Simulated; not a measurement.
# BaTiB2O6: the cost of one run

Computed with an electronic-structure code (DFT PBE, scalar-relativistic, plane waves, PAW, unless a step's input says otherwise).

## (1) The system as given

Symmetry: Fm-3m, No. 225, cubic system. The conventional cell has a = 7.697 Å, b = 7.697 Å, c = 7.697 Å, α = 90.00°, β = 90.00°, γ = 90.00°. Around Ba (site symmetry m-3m) lie 6 O at 1.80 Å. Around Ti (site symmetry m-3m) lie 6 O at 2.05 Å. B (site symmetry -43m) has 12 O at 2.72 Å in its first shell of neighbours. Around O (site symmetry 4mm) lie 1 Ba at 1.80 Å and 1 Ti at 2.05 Å.

Structure file:

```cif
data_structure
_symmetry_space_group_name_H-M 'P 1'
_symmetry_Int_Tables_number 1
_cell_length_a 5.4424
_cell_length_b 5.4424
_cell_length_c 5.4424
_cell_angle_alpha 60.000
_cell_angle_beta 60.000
_cell_angle_gamma 60.000
_cell_volume 113.99
loop_
_atom_site_label
_atom_site_type_symbol
_atom_site_fract_x
_atom_site_fract_y
_atom_site_fract_z
_atom_site_occupancy
Ba1 Ba 0.00000 0.00000 0.00000 1
Ti1 Ti 0.50000 0.50000 0.50000 1
B1 B 0.25000 0.25000 0.25000 1
B2 B 0.75000 0.75000 0.75000 1
O1 O 0.76580 0.23420 0.23420 1
O2 O 0.23420 0.76580 0.23420 1
O3 O 0.23420 0.76580 0.76580 1
O4 O 0.76580 0.23420 0.76580 1
O5 O 0.23420 0.23420 0.76580 1
O6 O 0.76580 0.76580 0.23420 1
```

(A quick probe on a coarse mesh, which set the mesh and smearing, is not shown.)

## (3) Rough relaxation on the coarse mesh

The input, input.yaml:

```yaml
crystal:
  lattice:
    - [0.0, 3.8483446279, 3.8483446279]
    - [3.8483446279, 0.0, 3.8483446279]
    - [3.8483446279, 3.8483446279, 0.0]
  atoms:
    - { symbol: Ba, position: [0.0, 0.0, 0.0] }
    - { symbol: Ti, position: [0.5, 0.5, 0.5] }
    - { symbol: B, position: [0.25, 0.25, 0.25] }
    - { symbol: B, position: [0.75, 0.75, 0.75] }
    - { symbol: O, position: [0.7658, 0.2342, 0.2342] }
    - { symbol: O, position: [0.2342, 0.7658, 0.2342] }
    - { symbol: O, position: [0.2342, 0.7658, 0.7658] }
    - { symbol: O, position: [0.7658, 0.2342, 0.7658] }
    - { symbol: O, position: [0.2342, 0.2342, 0.7658] }
    - { symbol: O, position: [0.7658, 0.7658, 0.2342] }
basis:
  ecutwfc: 420
kpoints:
  mp_grid: { grid: [4, 4, 4] }
hamiltonian:
  xc: pbe
scf:
  occupations: { method: gaussian, width: 0.1 }
  lower_state_search: "off"
output:
  forces: true
  stress: true
  eigenvalues: true
relax:
  adjacent_minimum: "off"
  f_tol: 0.04
  max_steps: 70
  cell: { stress_tol: 0.4 }
```

Command:

```
$ dft run input.yaml --threads 1 --pin off --max-ram 2560MiB --backend cpu --events-out ev --progress --plain --runs-dir out
```

**Question.** How long does this run take on 1 thread of Arm Neoverse V2, shared host, and how much memory does it need?

About 44 s, with a peak of 0.47 GiB.
